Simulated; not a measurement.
# TlO3: one candidate of a structure search, part 3 of 4

Where does this trial cell of TlO3 go when cell and atoms are let free?

DFT PBE, scalar-relativistic, plane waves, PAW. The steps go on from the part before.

## (4) Another rough relaxation

The end of the coarse run is the new start.

Input file input.yaml:

```yaml
crystal:
  lattice:
    - [3.4484084005, 0.0, 0.0]
    - [0.0, 3.4484084005, 0.0]
    - [0.0, 0.0, 28.8296166]
  atoms:
    - { symbol: Tl, position: [0.0, 0.0, 0.2844266837] }
    - { symbol: O, position: [0.0, 0.0, 0.3539567166] }
    - { symbol: O, position: [0.5, 0.0, 0.2341300249] }
    - { symbol: O, position: [0.0, 0.5, 0.2341300249] }
  periodic: [true, true, false]
basis:
  ecutwfc: 420
kpoints:
  mp_grid: { grid: [6, 6, 1] }
hamiltonian:
  xc: pbe
scf:
  occupations: { method: gaussian, width: 0.1 }
  lower_state_search: "off"
output:
  forces: true
  stress: true
  eigenvalues: true
relax:
  adjacent_minimum: "off"
  f_tol: 0.04
  max_steps: 70
  cell: { stress_2d_tol: 0.16 }
```

Command:

```console
> dft run input.yaml --threads 1 --pin off --max-ram 2048MiB --backend cpu --events-out ev --progress --plain --runs-dir out
```

What it wrote, cut to the lines that bear on the results:

```text
[...]
relax step   3: F+E_penalty+E_count = -13134.83878514 eV  Δ(F+E_penalty+E_count) = -5.481e-5 eV  max|allowed force component| = 3.718e-2 eV/Å  Δτ_max = 0.0000 Å  P = -0.037 N/m  Ω = 365.313 Å³  fix = [c, alpha, beta]  reactions: c -0.000 N/m  stress off target by 3.67e-2 N/m on what of [...]
SCF converged after 8 iterations
[...]
    - [-5.8072559384237194e-36, 3.449045179388206, 0.0]
    - [-7.209860873294191e-128, 0.0, 30.709115160314806]
  atoms:
    - { symbol: Tl, position: [-1.256620989046126e-34, 3.217223493417518e-86, 0.2671761835412318] }
    - { symbol: O, position: [-1.8151192063999602e-34, 1.170285637816909e-164, 0.33250010798589585] }
    - { symbol: O, position: [0.5000000000000001, 7.729812441812363e-165, 0.21961847505945667] }
    - { symbol: O, position: [9.773718803692093e-35, 0.5000000000000001, 0.21961847505945667] }
```

Run time: 24 s. Hardware: 1 thread of Arm Neoverse V1, shared host; peak memory 0.45 GiB.

## (5) Full relaxation

The end of the coarse run is the new start.

Input file input.yaml:

```yaml
crystal:
  lattice:
    - [3.4490451794, 0.0, 0.0]
    - [0.0, 3.4490451794, 0.0]
    - [0.0, 0.0, 30.7091151603]
  atoms:
    - { symbol: Tl, position: [0.0, 0.0, 0.2671761835] }
    - { symbol: O, position: [0.0, 0.0, 0.332500108] }
    - { symbol: O, position: [0.5, 0.0, 0.2196184751] }
    - { symbol: O, position: [0.0, 0.5, 0.2196184751] }
  periodic: [true, true, false]
basis:
  ecutwfc: 420
kpoints:
  mp_grid: { grid: [14, 14, 1] }
hamiltonian:
  xc: pbe
scf:
  occupations: { method: gaussian, width: 0.1 }
output:
  forces: true
  stress: true
  eigenvalues: true
  write_density: true
  write_potential: true
  elf: true
  volumetric_format: npy
relax:
  adjacent_minimum: "off"
  f_tol: 0.01
  max_steps: 80
  cell: { stress_2d_tol: 0.02 }
```

Command:

```console
> dft run input.yaml --threads 1 --pin off --max-ram 2048MiB --backend cpu --events-out ev --progress --plain --runs-dir out
```

What it wrote:

```text
Warning: RAYON_NUM_THREADS=1 ignored (pool sized by the plan → 1); use --threads N
[... 9 set-up lines as earlier in the session ...]
Crystal: 4 atoms, lattice volume = 365.313 Å³
Basis set: ecut = 420 eV, 7099 PW (Γ), exchange–correlation on 48×48×432 points (8 copies of the dense FFT grid, shifted against one another)
Bands: 20, of which v1, the nominal top of the filled ones, is band 16 counted from 1 (15 counted from 0)
[... 1 set-up line as earlier in the session ...]
Space group: P4mm (ITA 99), of the structure as read, at distance tolerance 7.1e-5 Å
k-points: 36 of 196
[... 8 set-up lines as earlier in the session ...]
SCF iter   1: F=—  HF=-13135.036945 eV  |F-HF|=—  |Δ(HF+E_count)|=         —  Δρ=2.80e-2  dr2=1.22e1  ethr=1.77e-3  ⟨swp⟩=11.7  Hψ=5746  notcnv=0
preconditioner: auto → LDOS  [metal: Δε(μ)=0.003 eV  Ē_g=11.428 eV  σ=0.100 eV  W_gap=0.02  n_scr=16 (ndim 8)  ℏωp=10.8 eV  f_vac=0.794  D(μ)=7.15/eV (n_scr^D=38)  β→1.0]
SCF iter   2: F=—  HF=-13134.695459 eV  |F-HF|=—  |Δ(HF+E_count)|=   3.41e-1  Δρ=6.61e-3  dr2=4.41e-2  ethr=1.77e-3  ⟨swp⟩=2.7  Hψ=1175  notcnv=0
SCF iter   3: F=—  HF=-13134.854925 eV  |F-HF|=—  |Δ(HF+E_count)|=   1.59e-1  Δρ=4.99e-3  dr2=3.14e-1  ethr=1.42e-4  ⟨swp⟩=4.1  Hψ=1785  notcnv=0
SCF iter   4: F=—  HF=-13134.851813 eV  |F-HF|=—  |Δ(HF+E_count)|=   3.11e-3  Δρ=6.94e-4  dr2=1.13e-3  ethr=1.42e-4  ⟨swp⟩=1.7  Hψ=775  notcnv=0
SCF iter   5: F=—  HF=-13134.852875 eV  |F-HF|=—  |Δ(HF+E_count)|=   1.06e-3  Δρ=2.93e-4  dr2=1.95e-4  ethr=3.65e-6  ⟨swp⟩=3.3  Hψ=1659  notcnv=0  defer=1
SCF iter   6: F=—  HF=-13134.852986 eV  |F-HF|=—  |Δ(HF+E_count)|=   1.11e-4  Δρ=8.68e-5  dr2=3.69e-5  ethr=6.30e-7  ⟨swp⟩=2.8  Hψ=1449  notcnv=0  defer=1
SCF iter   7: F=—  HF=-13134.853037 eV  |F-HF|=—  |Δ(HF+E_count)|=   5.13e-5  Δρ=4.68e-5  dr2=1.15e-5  ethr=1.19e-7  ⟨swp⟩=3.1  Hψ=1585  notcnv=0  defer=1
SCF iter   8: F=—  HF=-13134.853040 eV  |F-HF|=—  |Δ(HF+E_count)|=   3.03e-6  Δρ=1.15e-5  dr2=6.49e-7  ethr=3.70e-8  ⟨swp⟩=2.2  Hψ=1043  notcnv=0  defer=1
SCF iter   9: F=-13134.853042 eV  HF=-13134.853041 eV  |F-HF|=6.68e-8  |Δ(HF+E_count)|=   1.11e-6  Δρ=4.66e-6  dr2=8.00e-8  ethr=3.23e-10  ⟨swp⟩=19.5  Hψ=8070  notcnv=0
SCF 1 converged in 9 iterations: F = -13134.853042 eV  dr2 = 8.00e-8
relax step   1: F+E_penalty+E_count = -13134.85304153 eV  Δ(F+E_penalty+E_count) = +0.000e0 eV  max|allowed force component| = 2.877e-2 eV/Å  Δτ_max = 0.0000 Å  P = -0.095 N/m  Ω = 365.313 Å³  fix = [c, alpha, beta]  reactions: c +0.000 N/m  (9 SCF iters, dr2 threshold 1.00e-7 eV, accepted)
Crystal: 4 atoms, lattice volume = 364.765 Å³
[... 2 set-up lines as earlier in the session ...]
iter 1 solved again at ethr=5.48e-7 eV; its pass at ethr=3.10e-3 eV (dr2=1.70e-4 eV) is discarded
SCF iter   1: F=—  HF=-13134.853461 eV  |F-HF|=—  |Δ(HF+E_count)|=         —  Δρ=1.40e-4  dr2=1.62e-4  ethr=5.48e-7  ⟨swp⟩=3.1  Hψ=5008  notcnv=0
preconditioner: auto → LDOS  [metal: Δε(μ)=0.008 eV  Ē_g=11.462 eV  σ=0.100 eV  W_gap=0.05  n_scr=16 (ndim 8)  ℏωp=10.8 eV  f_vac=0.795  D(μ)=7.20/eV (n_scr^D=38)  β→1.0]
SCF iter   2: F=—  HF=-13134.853429 eV  |F-HF|=—  |Δ(HF+E_count)|=   3.25e-5  Δρ=3.16e-5  dr2=5.63e-6  ethr=5.21e-7  ⟨swp⟩=1.0  Hψ=721  notcnv=0
SCF iter   3: F=—  HF=-13134.853461 eV  |F-HF|=—  |Δ(HF+E_count)|=   3.24e-5  Δρ=1.30e-5  dr2=2.16e-6  ethr=1.82e-8  ⟨swp⟩=2.2  Hψ=1283  notcnv=0
SCF iter   4: F=—  HF=-13134.853462 eV  |F-HF|=—  |Δ(HF+E_count)|=   9.80e-7  Δρ=6.94e-6  dr2=1.21e-7  ethr=6.96e-9  ⟨swp⟩=2.9  Hψ=1390  notcnv=0
SCF iter   5: F=-13134.853463 eV  HF=-13134.853463 eV  |F-HF|=2.99e-7  |Δ(HF+E_count)|=   8.48e-7  Δρ=2.51e-6  dr2=4.85e-8  ethr=1.67e-10  ⟨swp⟩=16.2  Hψ=7509  notcnv=0
SCF 2 converged in 5 iterations: F = -13134.853463 eV  dr2 = 4.85e-8
relax step   2: F+E_penalty+E_count = -13134.85346319 eV  Δ(F+E_penalty+E_count) = -4.217e-4 eV  max|allowed force component| = 2.147e-3 eV/Å  Δτ_max = 0.0003 Å  P = -0.036 N/m  Ω = 364.765 Å³  energy of the carried Pulay correction = +3.434e-4 eV  fix = [c, alpha, beta]  reactions: c +0.000 N/m  (5 SCF iters, dr2 threshold 5.17e-8 eV, accepted)
Crystal: 4 atoms, lattice volume = 364.191 Å³
Basis set: ecut = 420 eV, 7083 PW (Γ), exchange–correlation on 48×48×432 points (8 copies of the dense FFT grid, shifted against one another)
iter 1 solved again at ethr=2.51e-7 eV; its pass at ethr=3.10e-3 eV (dr2=7.77e-5 eV) is discarded
SCF iter   1: F=—  HF=-13134.853851 eV  |F-HF|=—  |Δ(HF+E_count)|=         —  Δρ=1.06e-4  dr2=7.22e-5  ethr=2.51e-7  ⟨swp⟩=3.2  Hψ=4917  notcnv=0
preconditioner: auto → LDOS  [metal: Δε(μ)=0.008 eV  Ē_g=11.464 eV  σ=0.100 eV  W_gap=0.05  n_scr=16 (ndim 8)  ℏωp=10.8 eV  f_vac=0.795  D(μ)=7.19/eV (n_scr^D=38)  β→1.0]
SCF iter   2: F=—  HF=-13134.853752 eV  |F-HF|=—  |Δ(HF+E_count)|=   9.90e-5  Δρ=4.20e-5  dr2=1.22e-5  ethr=2.33e-7  ⟨swp⟩=1.3  Hψ=815  notcnv=0
SCF iter   3: F=—  HF=-13134.853761 eV  |F-HF|=—  |Δ(HF+E_count)|=   9.26e-6  Δρ=1.32e-5  dr2=6.24e-7  ethr=3.95e-8  ⟨swp⟩=1.5  Hψ=832  notcnv=0
SCF iter   4: F=—  HF=-13134.853856 eV  |F-HF|=—  |Δ(HF+E_count)|=   9.46e-5  Δρ=4.58e-6  dr2=1.17e-7  ethr=2.01e-9  ⟨swp⟩=2.8  Hψ=1349  notcnv=0
SCF iter   5: F=—  HF=-13134.853857 eV  |F-HF|=—  |Δ(HF+E_count)|=   9.00e-7  Δρ=1.35e-6  dr2=1.15e-8  ethr=3.78e-10  ⟨swp⟩=2.2  Hψ=1106  notcnv=0
SCF iter   6: F=—  HF=-13134.853857 eV  |F-HF|=—  |Δ(HF+E_count)|=   1.32e-7  Δρ=6.59e-7  dr2=2.89e-9  ethr=5.72e-12  ⟨swp⟩=14.7  Hψ=6950  notcnv=0
SCF iter   7: F=-13134.853857 eV  HF=-13134.853857 eV  |F-HF|=4.36e-8  |Δ(HF+E_count)|=  7.24e-10  Δρ=3.39e-7  dr2=6.49e-10  ethr=5.72e-12  ⟨swp⟩=10.1  Hψ=5116  notcnv=0
SCF 3 converged in 7 iterations: F = -13134.853857 eV  dr2 = 6.49e-10
relax step   3: F+E_penalty+E_count = -13134.85385711 eV  Δ(F+E_penalty+E_count) = -3.939e-4 eV  max|allowed force component| = 1.407e-2 eV/Å  Δτ_max = 0.0009 Å  P = -0.005 N/m  Ω = 364.191 Å³  energy of the carried Pulay correction = +7.042e-4 eV  fix = [c, alpha, beta]  reactions: c -0.000 N/m  (7 SCF iters, dr2 threshold 1.77e-9 eV, accepted)
Crystal: 4 atoms, lattice volume = 363.601 Å³
Basis set: ecut = 420 eV, 7067 PW (Γ), exchange–correlation on 48×48×432 points (8 copies of the dense FFT grid, shifted against one another)
iter 1 solved again at ethr=2.16e-6 eV; its pass at ethr=3.10e-3 eV (dr2=6.70e-4 eV) is discarded
SCF iter   1: F=—  HF=-13134.854260 eV  |F-HF|=—  |Δ(HF+E_count)|=         —  Δρ=2.54e-4  dr2=6.67e-4  ethr=2.16e-6  ⟨swp⟩=1.9  Hψ=4399  notcnv=0
preconditioner: auto → LDOS  [metal: Δε(μ)=0.008 eV  Ē_g=11.464 eV  σ=0.100 eV  W_gap=0.05  n_scr=16 (ndim 8)  ℏωp=10.8 eV  f_vac=0.794  D(μ)=7.17/eV (n_scr^D=38)  β→1.0]
SCF iter   2: F=—  HF=-13134.854173 eV  |F-HF|=—  |Δ(HF+E_count)|=   8.70e-5  Δρ=8.41e-5  dr2=5.53e-5  ethr=2.15e-6  ⟨swp⟩=1.2  Hψ=757  notcnv=0
SCF iter   3: F=—  HF=-13134.854149 eV  |F-HF|=—  |Δ(HF+E_count)|=   2.41e-5  Δρ=3.04e-5  dr2=5.42e-6  ethr=1.78e-7  ⟨swp⟩=1.9  Hψ=1137  notcnv=0
SCF iter   4: F=—  HF=-13134.854246 eV  |F-HF|=—  |Δ(HF+E_count)|=   9.69e-5  Δρ=8.02e-6  dr2=5.65e-7  ethr=1.75e-8  ⟨swp⟩=2.5  Hψ=1165  notcnv=0
SCF iter   5: F=—  HF=-13134.854249 eV  |F-HF|=—  |Δ(HF+E_count)|=   3.00e-6  Δρ=3.39e-6  dr2=1.33e-7  ethr=1.82e-9  ⟨swp⟩=2.4  Hψ=1233  notcnv=0
SCF iter   6: F=-13134.854249 eV  HF=-13134.854249 eV  |F-HF|=6.06e-8  |Δ(HF+E_count)|=   7.77e-8  Δρ=1.02e-6  dr2=3.80e-9  ethr=3.99e-11  ⟨swp⟩=13.8  Hψ=7567  notcnv=0
SCF 4 converged in 6 iterations: F = -13134.854249 eV  dr2 = 3.80e-9
relax step   4: F+E_penalty+E_count = -13134.85424867 eV  Δ(F+E_penalty+E_count) = -3.916e-4 eV  max|allowed force component| = 1.246e-2 eV/Å  Δτ_max = 0.0013 Å  P = +0.008 N/m  Ω = 363.601 Å³  energy of the carried Pulay correction = +1.075e-3 eV  fix = [c, alpha, beta]  reactions: c +0.000 N/m  (6 SCF iters, dr2 threshold 1.24e-8 eV, accepted)
Crystal: 4 atoms, lattice volume = 363.427 Å³
iter 1 solved again at ethr=2.31e-6 eV; its pass at ethr=3.10e-3 eV (dr2=7.16e-4 eV) is discarded
SCF iter   1: F=—  HF=-13134.854367 eV  |F-HF|=—  |Δ(HF+E_count)|=         —  Δρ=2.46e-4  dr2=7.15e-4  ethr=2.31e-6  ⟨swp⟩=1.0  Hψ=3971  notcnv=0
preconditioner: auto → LDOS  [metal: Δε(μ)=0.008 eV  Ē_g=11.463 eV  σ=0.100 eV  W_gap=0.05  n_scr=16 (ndim 8)  ℏωp=10.8 eV  f_vac=0.794  D(μ)=7.17/eV (n_scr^D=38)  β→1.0]
SCF iter   2: F=—  HF=-13134.854271 eV  |F-HF|=—  |Δ(HF+E_count)|=   9.58e-5  Δρ=6.15e-5  dr2=2.36e-5  ethr=2.31e-6  ⟨swp⟩=1.1  Hψ=723  notcnv=0
SCF iter   3: F=—  HF=-13134.854273 eV  |F-HF|=—  |Δ(HF+E_count)|=   1.75e-6  Δρ=3.53e-5  dr2=1.34e-5  ethr=7.60e-8  ⟨swp⟩=2.7  Hψ=1364  notcnv=0
SCF iter   4: F=—  HF=-13134.854274 eV  |F-HF|=—  |Δ(HF+E_count)|=   1.31e-6  Δρ=6.02e-6  dr2=1.49e-7  ethr=4.32e-8  ⟨swp⟩=1.1  Hψ=723  notcnv=0
SCF iter   5: F=—  HF=-13134.854364 eV  |F-HF|=—  |Δ(HF+E_count)|=   8.94e-5  Δρ=2.17e-6  dr2=2.03e-8  ethr=3.13e-11  ⟨swp⟩=17.5  Hψ=7700  notcnv=0
SCF iter   6: F=-13134.854364 eV  HF=-13134.854364 eV  |F-HF|=4.02e-8  |Δ(HF+E_count)|=   1.32e-7  Δρ=1.43e-6  dr2=8.36e-9  ethr=3.13e-11  ⟨swp⟩=12.3  Hψ=6025  notcnv=0
SCF 5 converged in 6 iterations: F = -13134.854364 eV  dr2 = 8.36e-9
relax step   5: F+E_penalty+E_count = -13134.85436368 eV  Δ(F+E_penalty+E_count) = -1.150e-4 eV  max|allowed force component| = 3.397e-3 eV/Å  Δτ_max = 0.0009 Å  P = -0.001 N/m  Ω = 363.427 Å³  energy of the carried Pulay correction = +1.185e-3 eV  fix = [c, alpha, beta]  reactions: c -0.000 N/m  (6 SCF iters, dr2 threshold 9.70e-9 eV, accepted)
Initial wavefunctions: pseudopotential atomic-orbital guess (no wavefunctions were taken with the density)
iter 1 solved again at ethr=4.13e-7 eV; its pass at ethr=3.10e-3 eV (dr2=1.28e-4 eV) is discarded
SCF iter   1: F=—  HF=-13134.853196 eV  |F-HF|=—  |Δ(HF+E_count)|=         —  Δρ=1.79e-5  dr2=4.65e-7  ethr=4.13e-7  ⟨swp⟩=5.5  Hψ=8445  notcnv=0
preconditioner: auto → LDOS  [metal: Δε(μ)=0.008 eV  Ē_g=11.463 eV  σ=0.100 eV  W_gap=0.04  n_scr=16 (ndim 8)  ℏωp=10.8 eV  f_vac=0.794  D(μ)=7.17/eV (n_scr^D=38)  β→1.0]
SCF iter   2: F=—  HF=-13134.853199 eV  |F-HF|=—  |Δ(HF+E_count)|=   2.45e-6  Δρ=5.39e-6  dr2=4.73e-8  ethr=1.50e-9  ⟨swp⟩=3.5  Hψ=1885  notcnv=0
SCF iter   3: F=—  HF=-13134.853199 eV  |F-HF|=—  |Δ(HF+E_count)|=   3.94e-8  Δρ=1.15e-6  dr2=4.30e-9  ethr=1.52e-10  ⟨swp⟩=2.9  Hψ=1525  notcnv=0
SCF iter   4: F=—  HF=-13134.853199 eV  |F-HF|=—  |Δ(HF+E_count)|=   1.61e-7  Δρ=7.35e-7  dr2=2.53e-9  ethr=1.39e-11  ⟨swp⟩=2.9  Hψ=1547  notcnv=0
SCF iter   5: F=—  HF=-13134.853199 eV  |F-HF|=—  |Δ(HF+E_count)|=   2.43e-8  Δρ=3.98e-7  dr2=1.10e-9  ethr=8.17e-12  ⟨swp⟩=1.8  Hψ=989  notcnv=0
SCF iter   6: F=—  HF=-13134.853199 eV  |F-HF|=—  |Δ(HF+E_count)|=   1.39e-8  Δρ=2.21e-7  dr2=3.86e-10  ethr=3.56e-12  ⟨swp⟩=1.8  Hψ=857  notcnv=0
SCF iter   7: F=—  HF=-13134.853199 eV  |F-HF|=—  |Δ(HF+E_count)|=   4.40e-9  Δρ=4.93e-8  dr2=1.77e-11  ethr=1.25e-12  ⟨swp⟩=2.2  Hψ=1165  notcnv=0
SCF iter   8: F=-13134.853199 eV  HF=-13134.853199 eV  |F-HF|=6.00e-11  |Δ(HF+E_count)|=  1.78e-10  Δρ=1.30e-8  dr2=2.19e-12  ethr=1.00e-12  ⟨swp⟩=13.6  Hψ=5712  notcnv=0
SCF 6 converged in 8 iterations: F = -13134.853199 eV  dr2 = 2.19e-12
relax step   6: F+E_penalty+E_count = -13134.85319888 eV  Δ(F+E_penalty+E_count) = +1.165e-3 eV  max|allowed force component| = 3.512e-3 eV/Å  Δτ_max = 0.0000 Å  P = -0.020 N/m  Ω = 363.427 Å³  fix = [c, alpha, beta]  reactions: c -0.000 N/m  stress off target by 1.99e-2 N/m on what of the cell is left free  SCF on the basis re-selected at this cell (its energy is not comparable with the rows above)  (8 SCF iters)
basis re-selected at this cell: Δ(F+E_penalty+E_count) = +1.165e-3 eV, ΔP = -0.019 N/m vs the last step (what re-selecting the basis moved, of the pressure what is left beyond the Pulay correction that the steps carried, after the strain that the cell walked since its last selection, with what the two solves' SCF thresholds leave and, on support functions, any second-order correction that the steps lacked; it is no measure of the basis error at this ecutwfc). This SCF's stress stands 1.99e-2 N/m from its target on what of the cell is left free (relax.cell.stress_2d_tol is 2.00e-2 N/m) and its largest allowed force component is 3.51e-3 eV/Å (relax.f_tol is 1.00e-2 eV/Å): within both
WARN: The output density's exchange-correlation potential varies sharply where the density is thin. Do not read a vacuum level from v_tot or v_xc, or from such a field of the output density. On a cell that repeats whose density bears no net charge and no dipole along the vacuum's axis use v_es (v_loc + v_h of the components); under efield.dipole_correction with no amplitude use v_es + v_field, which holds any external_charges[].barrier, or the levels of the report's work_function block, which leave it out; under a non-zero efield.amplitude the vacuum is tilted and has no level; on a cell that repeats and bears such a dipole with no correction it is tilted too, and efield.dipole_correction with no amplitude gives each side of its ramp a level where efield: is served; in a cell that repeats whose density bears a net charge (total_charge, or a fill off its count) it is curved and has none; of a slab under crystal.periodic whose density bears no net charge use v_es, which has a level on each side, short of where the two are joined; of another it falls or rises all the way out and has none; of a slab beside external_charges read slab_vacuum_level instead, which it has where they leave it neutral. The grid or the basis barely resolves most such structure, and the values can differ between equally converged runs; as a rule a tighter scf.convergence.dr2_threshold does not remove it. Where the density itself ripples (under the LDA too) a higher basis.ecutwfc lessens it. The files hold the spikes' plane waves up to the density's cutoff. Files: v_tot_of_output_density and the like, and their columns of v_z.tsv (output.write_potential); v_xc_of_output_density and the like, and their columns of v_comp_z.tsv (output.write_potential_components). Measured: with its Gaussian average of σ = 0.25 Å subtracted twice, the exchange-correlation potential is over 0.1 eV at 29 of the grid points where the equally averaged density (valence and model cores) is under 1e-3 e/Å³, and 0.320 eV at the most among them, at an averaged density of 8.6e-4 e/Å³. The input density's (outcome.potential() and, of a run that writes arrays, v_tot and v_xc) is over 0.1 eV, so measured, at 37 points of its own thin density, 0.317 eV at the most. See output.write_potential in the manual, Limitations
SCF converged after 8 iterations
Free energy (F): -13134.853199 eV
Harris-Foulkes:  -13134.853199 eV  (|F-HF|=6.00e-11)
Internal energy: -13134.817359 eV  (E = F + TS)
E sigma→0 (E₀):  -13134.835279 eV
Entropy (-TS):   -0.035840 eV (-8.960 meV/atom)
Fermi energy:    -9.168512 eV
--- Per-component energies (eV) ---
  E_band       = -506.039165
  E_kinetic    = 844.479426
  E_local      = -47396.528429  (includes V_loc(G=0)·N_el)
  E_nonlocal   = 463.883835
  E_hartree    = 23189.655243
  E_xc         = -442.096646
  E_vxc        = -411.698526  (∫ρ·V_xc dr)
  E_paw        = -10640.948584  (= ΣΔE_a)
  E_vpaw       = -385.492686  (= ΣTr[D̂ρ^β])
  E_aug_tail   = 0.006675  (compensation charges beyond the density's cutoff)
  E_ewald      = 20846.731122
  E_smearing   = -0.035840  (= −TS)
  E_closure    = 0.000000  (closes the sum)
  Σ components = -13134.853199   (vs F -13134.853199, Δ=0.00e0)
--- Forces (eV/Å), atoms counted from 1 ---
  atom   1  Tl     0.00000000     0.00000000    -0.00276788
  atom   2  O      0.00000000     0.00000000     0.00351238
  atom   3  O      0.00000000     0.00000000    -0.00037184
  atom   4  O      0.00000000     0.00000000    -0.00037184
  max |Σ_I F_I| component: 8.32e-7 eV/Å
--- 2D stress c σ (N/m, compression-positive) ---
       -0.019869       0.000000      -0.000000
        0.000000      -0.019869       0.000000
       -0.000000       0.000000      -0.000000
  P = ½ c Tr σ = -0.0199 N/m
--- Band table (eV; the first three rows and the last of 36) ---
  k-point 0: bands = ["-26.9116", "-25.3684", "-24.6936", "-19.1282", "-19.1282", "-18.9921", "-18.9562", "-18.7327", "-14.3088", "-11.6331", "-11.6331", "-10.5180", "-9.1971", "-9.1914", "-9.1914", "-8.5938", "-8.5938", "-7.0029", "-1.3328", "-0.2803"]
  k-point 1: bands = ["-26.8860", "-25.3650", "-24.7236", "-19.1580", "-19.1259", "-18.9467", "-18.9334", "-18.7419", "-14.2855", "-11.6453", "-11.6017", "-10.5011", "-9.2885", "-9.1929", "-9.1764", "-8.6981", "-8.6312", "-6.9282", "-1.2698", "-0.2196"]
  k-point 2: bands = ["-26.8102", "-25.3556", "-24.8113", "-19.1913", "-19.1193", "-18.9068", "-18.8318", "-18.7677", "-14.2164", "-11.6698", "-11.5088", "-10.4601", "-9.4585", "-9.2242", "-9.2030", "-8.9624", "-8.7354", "-6.7419", "-1.2476", "-0.4103"]
  k-point 35: bands = ["-25.7112", "-25.7112", "-25.2555", "-19.1967", "-18.6484", "-18.6407", "-18.6407", "-18.6185", "-14.8095", "-12.3595", "-10.9836", "-10.9500", "-10.9500", "-9.5936", "-9.5936", "-8.4628", "-8.0091", "-4.9221", "-2.6295", "-2.6295"]
--- Relaxed structure (5 steps of the walk, 5 accepted, 1 SCFs on fresh bases) ---
  F+E_penalty+E_count = -13134.85319888 eV   max|allowed force component| = 3.512e-3 eV/Å   (the final SCF, on the basis selected at the relaxed cell)
  cell:  # Å, volume = 363.4266 Å³
    - [3.4401289116694658, -2.323045348012057e-35, -3.761968440265462e-129]
    - [-2.323045348012057e-35, 3.4401289116694658, 0.0]
    - [-3.349527653378649e-128, 0.0, 30.7091151603]
  atoms:
    - { symbol: Tl, position: [-1.6201773981722958e-33, 2.0590230357872116e-84, 0.26725615543627174] }
    - { symbol: O, position: [-5.012604884799289e-34, 2.1866877892207055e-164, 0.3325791038543196] }
    - { symbol: O, position: [0.5, -6.681911775230489e-52, 0.21953899120470424] }
    - { symbol: O, position: [-7.267997612752711e-34, 0.5, 0.21953899120470424] }
```

Run time: 2.9 min. Hardware: 1 thread of Arm Neoverse V1, shared host; peak memory 0.59 GiB.

Step by step:

| step | energy from step 1 (eV/cell) | largest force component (eV/Å) | area (Å²) |
| --- | --- | --- | --- |
| 1 | 0.0000 | 0.0288 | 11.896 |
| 2 | -0.0004 | 0.0021 | 11.878 |
| 3 | -0.0008 | 0.0141 | 11.859 |
| 4 | -0.0012 | 0.0125 | 11.840 |
| 5 | -0.0013 | 0.0034 | 11.834 |
| 6 | -0.0002 | 0.0035 | 11.834 |

Step 1 is the start. The plane-wave basis is chosen anew at step 6, where the geometry repeats and the energy can jump.

|  | before | after |
| --- | --- | --- |
| a (Å) | 3.449 | 3.440 |
| b (Å) | 3.449 | 3.440 |
| γ (°) | 90.0 | 90.0 |
| area (Å²/atom) | 2.97 | 2.96 |
| thickness between outermost nuclei (Å) | 3.47 | 3.47 |
| shortest distance (Å) | 2.006 | 2.006 |
| layer group | p4mm (No. 55) | p4mm (No. 55) |

Density in a lattice plane of the grid's cell (edges 3.44 and 30.71 Å, at 1.000 of the third edge), which holds Tl and O.

Ten even steps from ' ' (0.00 e/Å³) to '@' (3.78 e/Å³):
```
            
            
            
            
            
            
            
            
            
            
            
            
**..      ..
::..      ..
@@==......==
    ..++..  
            
            
            
            
```
Columns run along the first of these edges and rows up along the second, over one cell in 6 and 20 even steps from the bottom left corner. Atoms in the plane (fractional): Tl at (1.00, 0.27), O at (1.00, 0.33), O at (0.50, 0.22).

ELF in the same plane.

Values, 12 rows by 6 columns:
```
0.00 0.00 0.00 0.00 0.00 0.00
0.00 0.00 0.00 0.00 0.00 0.00
0.00 0.00 0.00 0.00 0.00 0.00
0.00 0.00 0.00 0.00 0.00 0.00
0.00 0.00 0.00 0.00 0.00 0.00
0.00 0.00 0.00 0.00 0.00 0.00
0.00 0.00 0.00 0.00 0.00 0.00
0.36 0.84 0.45 0.02 0.45 0.84
0.10 0.30 0.22 0.61 0.22 0.30
0.00 0.01 0.09 0.19 0.09 0.01
0.00 0.00 0.00 0.00 0.00 0.00
0.00 0.00 0.00 0.00 0.00 0.00
```
Columns run along the first of these edges and rows up along the second, over one cell in 6 and 12 even steps from the bottom left corner. Atoms in the plane (fractional): Tl at (1.00, 0.27), O at (1.00, 0.33), O at (0.50, 0.22).

Both are smooth fields of the valence electrons: close to the nuclei they are not physical.

Outside the cores ELF peaks at 0.90 beside O, off the lines to its neighbours, 0.6 Å from O.

(Continued in part 4 of 4.)
